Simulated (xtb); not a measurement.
# GeNH4O2F (SMILES [NH2][Ge]([OH])([OH])[F]) at GFN0-xTB, part 2 of 2

xtb 6.7.1. Earlier steps stand in the parts before.

## 3. The triplet: a single-point energy at GFN0-xTB

input.sdf reads:

```

     RDKit          3D

  9  8  0  0  0  0  0  0  0  0999 V2000
    0.0077    0.3319   -1.5207 N   0  0  0  0  0  0  0  0  0  0  0  0
    0.0022    0.0086    0.2416 Ge  0  0  0  0  0  4  0  0  0  0  0  0
    0.6273   -1.5113    0.7299 O   0  0  0  0  0  0  0  0  0  0  0  0
   -1.5769    0.1890    0.8485 O   0  0  0  0  0  0  0  0  0  0  0  0
    1.0505    1.1647    1.0776 F   0  0  0  0  0  0  0  0  0  0  0  0
   -0.7322    0.9508   -1.8220 H   0  0  0  0  0  0  0  0  0  0  0  0
    0.8821    0.6515   -1.9155 H   0  0  0  0  0  0  0  0  0  0  0  0
    1.5633   -1.6644    0.6221 H   0  0  0  0  0  0  0  0  0  0  0  0
   -1.7356   -0.1670    1.7215 H   0  0  0  0  0  0  0  0  0  0  0  0
  2  1  1  0
  3  2  1  0
  4  2  1  0
  5  2  1  0
  6  1  1  0
  7  1  1  0
  8  3  1  0
  9  4  1  0
M  END
$$$$
```

On the command line:

```bash
$ xtb input.sdf --gfn 0 --uhf 2 --wbo --sp > out.txt
```

The program printed:

```text
* xtb version 6.7.1
   ID    Z sym.   atoms
    1    7 N      1
    2   32 Ge     2
    3    8 O      3, 4
    4    9 F      5
    5    1 H      6-9

           -------------------------------------------------
          |                Calculation Setup                |
           -------------------------------------------------

          program call               : xtb input.sdf --gfn 0 --uhf 2 --wbo --sp
          coordinate file            : input.sdf
          omp threads                :                     1

           -------------------------------------------------
          |                 G F N 0 - x T B                 |
           -------------------------------------------------

      * Hamiltonian:
        H0-scaling (s, p, d)           2.000000    2.486800    2.270000
        zeta-weighting                 1.000000
      * Dispersion:
        s8                             2.850000
        a1                             0.800000
        a2                             4.600000
        s9                             0.000000
      * Repulsion:
        kExp                           1.500000
        rExp                           1.000000
      * Coulomb:
        alpha                          0.000000
        third order                    atomic
        anisotropic                    false
      * Polar bond correction:
        rad-shift                      0.053700
        strength                      -0.012900
        en-exp                         3.484700
        en-scale                       0.509700

          ...................................................
          :                      SETUP                      :
          :.................................................:
          :  # basis functions                  34          :
          :  # atomic orbitals                  33          :
          :  # shells                           19          :
          :  # electrons                        32          :
          :  electronic temp.          300.0000000     K    :
          :  accuracy                    1.0000000          :
          :  -> integral cutoff          0.2500000E+02      :
          :  -> integral neglect         0.1000000E-07      :
          ...................................................
  Checking positiv definite overlap ...  done.

         #    Occupation            Energy/Eh            Energy/eV
      -------------------------------------------------------------
         1        2.0000           -0.8212318             -22.3469
       ...           ...                  ...                  ...
        11        2.0000           -0.4544046             -12.3650
        12        2.0000           -0.4466725             -12.1546
        13        1.9990           -0.4411287             -12.0037
        14        1.9971           -0.4401344             -11.9767
        15        1.5652           -0.4348243             -11.8322
        16        1.4386           -0.4343406             -11.8190
        17        1.0000           -0.2173673              -5.9149 (HOMO)
        18                         -0.1807638              -4.9188 (LUMO)
        19                         -0.1794705              -4.8836
        20                         -0.1331670              -3.6237
        21                         -0.0731601              -1.9908
        22                         -0.0371207              -1.0101
       ...                                ...                  ...
        33                          0.9815884              26.7104
      -------------------------------------------------------------
                  HL-Gap            0.0366035 Eh            0.9960 eV
             Fermi-level            0.0000000 Eh            0.0000 eV

 EHT (total)                   0 d,  0 h,  0 min,  0.002 sec
 EHT setup                      ...        0 min,  0.000 sec (  2.410%)
 Coordination number            ...        0 min,  0.000 sec (  0.964%)
 EEQ model density              ...        0 min,  0.000 sec (  1.321%)
 D4 Dispersion                  ...        0 min,  0.000 sec (  4.071%)
 Integral evaluation            ...        0 min,  0.001 sec ( 27.523%)
 Cholesky factorization         ...        0 min,  0.000 sec (  2.061%)
 Zeroth order Hamiltonian       ...        0 min,  0.000 sec ( 14.963%)
 Gradient calculation           ...        0 min,  0.001 sec ( 41.913%)

         :::::::::::::::::::::::::::::::::::::::::::::::::::::
         ::                     SUMMARY                     ::
         :::::::::::::::::::::::::::::::::::::::::::::::::::::
         :: total energy             -17.337054448072 Eh    ::
         :: gradient norm              0.076322443878 Eh/a0 ::
         :: HOMO-LUMO gap              0.996030813032 eV    ::
         ::.................................................::
         :: H0 energy                -17.159177308359 Eh    ::
         :: repulsion energy           0.110950915725 Eh    ::
         :: electrostat energy        -0.286783334989 Eh    ::
         :: -> Gsolv                   0.000000000000 Eh    ::
         ::    -> Gsasa                0.000000000000 Eh    ::
         ::    -> Gshift               0.000000000000 Eh    ::
         :: dispersion energy         -0.002044720447 Eh    ::
         :: short-range corr.         -0.000000000002 Eh    ::
         :: add. restraining           0.000000000000 Eh    ::
         :: total charge               0.000000000000 e     ::
         :::::::::::::::::::::::::::::::::::::::::::::::::::::

           -------------------------------------------------
          |                Property Printout                |
           -------------------------------------------------

    * Orbital Energies and Occupations

         #    Occupation            Energy/Eh            Energy/eV
      -------------------------------------------------------------
         1        2.0000           -0.8212318             -22.3469
       ...           ...                  ...                  ...
         5        2.0000           -0.5884844             -16.0135
         6        2.0000           -0.5637243             -15.3397
         7        2.0000           -0.5326451             -14.4940
         8        2.0000           -0.5168944             -14.0654
         9        2.0000           -0.4769575             -12.9787
        10        2.0000           -0.4598585             -12.5134
        11        2.0000           -0.4544046             -12.3650
        12        2.0000           -0.4466725             -12.1546
        13        1.9990           -0.4411287             -12.0037
        14        1.9971           -0.4401344             -11.9767
        15        1.5652           -0.4348243             -11.8322
        16        1.4386           -0.4343406             -11.8190
        17        1.0000           -0.2173673              -5.9149 (HOMO)
        18                         -0.1807638              -4.9188 (LUMO)
        19                         -0.1794705              -4.8836
        20                         -0.1331670              -3.6237
        21                         -0.0731601              -1.9908
        22                         -0.0371207              -1.0101
        23                          0.0076540               0.2083
        24                          0.0261871               0.7126
        25                          0.1278420               3.4788
        26                          0.1649002               4.4872
        27                          0.2032140               5.5297
        28                          0.2245577               6.1105
       ...                                ...                  ...
        33                          0.9815884              26.7104
      -------------------------------------------------------------
                  HL-Gap            0.0366035 Eh            0.9960 eV
             Fermi-level            0.0000000 Eh            0.0000 eV

     #   Z          covCN         q      C6AA      α(0)
     1   7          2.554    -1.142    58.631    11.462
     2  32          3.133     0.960   199.478    26.932
     3   8          1.588    -0.598    24.969     6.756
     4   8          1.589    -0.584    24.643     6.712
     5   9          0.714    -0.245    11.773     3.953
     6   1          0.862     0.452     0.396     0.985
     7   1          0.861     0.431     0.427     1.023
     8   1          0.812     0.363     0.559     1.174
     9   1          0.816     0.365     0.553     1.167

 Mol. C6AA /au·bohr⁶  :       1402.018942
 Mol. C8AA /au·bohr⁸  :      56159.718419
 Mol. α(0) /au        :         60.165727

Wiberg/Mayer (AO) data.
largest (>0.10) Wiberg bond orders for each atom

 ---------------------------------------------------------------------------
     #   Z sym  total        # sym  WBO       # sym  WBO       # sym  WBO
 ---------------------------------------------------------------------------
     1   7      2.960 --     6      0.935     7      0.935     2      0.907
     2  32      3.842 --     4      0.967     1      0.907     3      0.895
                             5      0.813
     3   8      2.117 --     8      0.943     2      0.895
     4   8      2.147 --     2      0.967     9      0.941
     5   9      1.034 --     2      0.813
     6   1      1.100 --     1      0.935
     7   1      1.143 --     1      0.935
     8   1      1.199 --     3      0.943
     9   1      1.177 --     4      0.941
 ---------------------------------------------------------------------------

 dipole moment from electron density (au)
     X       Y       Z
  -0.0697  -0.3944   1.0964  total (Debye):    2.967

           -------------------------------------------------
          | TOTAL ENERGY              -17.337054448072 Eh   |
          | GRADIENT NORM               0.076322443878 Eh/α |
          | HOMO-LUMO GAP               0.996030813032 eV   |
           -------------------------------------------------

------------------------------------------------------------------------
------------------------------------------------------------------------
 total:
 * wall-time:     0 d,  0 h,  0 min,  0.013 sec
 *  cpu-time:     0 d,  0 h,  0 min,  0.013 sec
 * ratio c/w:     0.999 speedup
 SCF:
 * wall-time:     0 d,  0 h,  0 min,  0.002 sec
 *  cpu-time:     0 d,  0 h,  0 min,  0.002 sec
 * ratio c/w:     1.000 speedup
```

Standard error:

```text
normal termination of xtb
```

Run time: 0.026 s. Hardware: 1 thread of Arm Neoverse N1, shared host.

## 4. Outcome

The summary covers parts 1 to 2.

At GFN0-xTB:

| quantity | value |
| --- | --- |
| singlet: total energy | -17.55293 Eh |
| singlet: dipole moment | 1.11 D |
| singlet: HOMO energy | -11.82 eV |
| singlet: LUMO energy | -5.91 eV |
| singlet: HOMO–LUMO gap | 5.90 eV |
| singlet: dispersion energy | -5.37 kJ/mol |
| singlet: largest force on an atom | 0.993 eV/Å |
| singlet: mean polarisability (D4 model) | 60.2 bohr³ |
| triplet: total energy | -17.33705 Eh |
| triplet: dipole moment | 2.97 D |
| triplet: HOMO energy (partly filled) | -5.91 eV |
| triplet: LUMO energy | -4.92 eV |
| triplet: dispersion energy | -5.37 kJ/mol |
| triplet: mean polarisability (D4 model) | 60.2 bohr³ |
| vertical energy of the triplet above the singlet | 5.874 eV |

The method runs without spin polarisation, so open shells lack the exchange term that lowers high spin: such gaps come out too high and can have the wrong sign. The largest force (singlet) is 0.99 eV/Å: the shape isn't a stationary point for this species at this level. At this shape the triplet lies 5.87 eV (135 kcal/mol) above the singlet.
